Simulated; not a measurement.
Crystal: Hf2Pd2Se2Br2O3.

```
Hf Pd Se Br O
1.0
     7.58666   -1.70971   -1.17576
     7.58666    1.70971   -1.17576
    -2.02446    0.00000   13.05155
Hf Pd Se Br O
2 2 2 2 3
Direct
  0.94514 0.94514 0.06144
  0.60628 0.60628 0.28309
  0.17920 0.17920 0.50964
  0.32286 0.32286 0.74307
  0.92232 0.92232 0.84566
  0.78991 0.78991 0.58800
  0.58645 0.58645 0.04520
  0.24604 0.24604 0.28651
  0.59701 0.59701 0.42127
  0.38554 0.38554 0.07302
  0.03094 0.03094 0.22169
```

The cell was built by a generator and needn't be a form met in nature.

| Item | Value |
| --- | --- |
| Program | unnamed code |
| Task | relaxation of cell and atoms |
| Functional | PBE |
| Dispersion | D4 |
| Potentials or basis | all-electron PAW datasets made for the crystal |
| k mesh | 5 × 5 × 2 |
| Occupations | fermi-dirac, width 0.05 eV |
| Spin | no spin polarisation |

At the start: volume 30.04 Å³/atom.

Task: Where does the relaxation end?

Result: Over 28 steps the energy falls by 39.9 meV/atom and the volume is 20.70 Å³/atom (-31.1 %); space group Cm (No. 8, to 0.05 Å).

The path:
```
step  energy change (eV)  largest force (eV/Å)  volume (Å³)
   1              0.0000                0.4424       330.44
   2             -0.0262                0.2363       323.03
   3             -0.0563                0.1963       312.90
   4             -0.1041                0.2312       299.97
   5             -0.1622                1.2789       283.32
   6             -0.2152                0.2156       271.06
   7             -0.2598                0.2575       253.63
   8             -0.2719                0.2513       254.16
   9             -0.2970                0.2921       253.31
  10             -0.3066                0.3059       248.18
  11             -0.3188                0.0990       246.50
  12             -0.3298                0.1532       244.07
  13             -0.3390                0.2756       242.14
  14             -0.3608                0.1661       236.41
  15             -0.3763                0.7735       228.05
  16             -0.3941                0.2214       230.85
  17             -0.3989                0.3984       229.74
  18             -0.4200                0.1763       228.02
  19             -0.4267                0.1090       227.46
  20             -0.4310                0.1704       227.26
  21             -0.4356                0.1710       226.47
  22             -0.4374                0.1222       227.01
  23             -0.4386                0.0611       227.05
  24             -0.4392                0.0405       227.59
  25             -0.4394                0.0313       227.51
  26             -0.4396                0.0260       227.58
  27             -0.4397                0.0167       227.74
  28             -0.4392                0.0167       227.74
```

Final structure:
```xyz
11
Lattice="6.2149 -1.7052 -0.0114 6.2149 1.7052 -0.0114 -0.0128 0.0000 10.7450" Properties=species:S:1:pos:R:3 pbc="T T T"
Hf   11.9949    0.0000    0.3319
Hf    7.2550    0.0000    3.1838
Pd    1.5537    0.0000    6.1806
Pd    4.3336    0.0000    8.0424
Se   12.2472    0.0000    8.3403
Se    9.4738    0.0000    6.4516
Br    7.9813    0.0000    0.1131
Br    3.1592    0.0000    3.2013
O     6.7228    0.0000    4.9597
O     4.8222    0.0000    0.4957
O     0.1565    0.0000    2.3964
```

Caveat: the volume moved by over 15 %.

Cost: the PBE+D4 cell relaxation behind this (11 atoms in its input) needed 21 min of wall time on 8 threads of Intel Xeon 6975P-C (Granite Rapids), with a peak memory of 7.6 GiB. The command was `dft run input.yaml --threads 8 --pin off --max-ram 24576MiB --backend cpu --events-out ev --progress --plain --runs-dir out`. The host was shared, and the program was a development build.
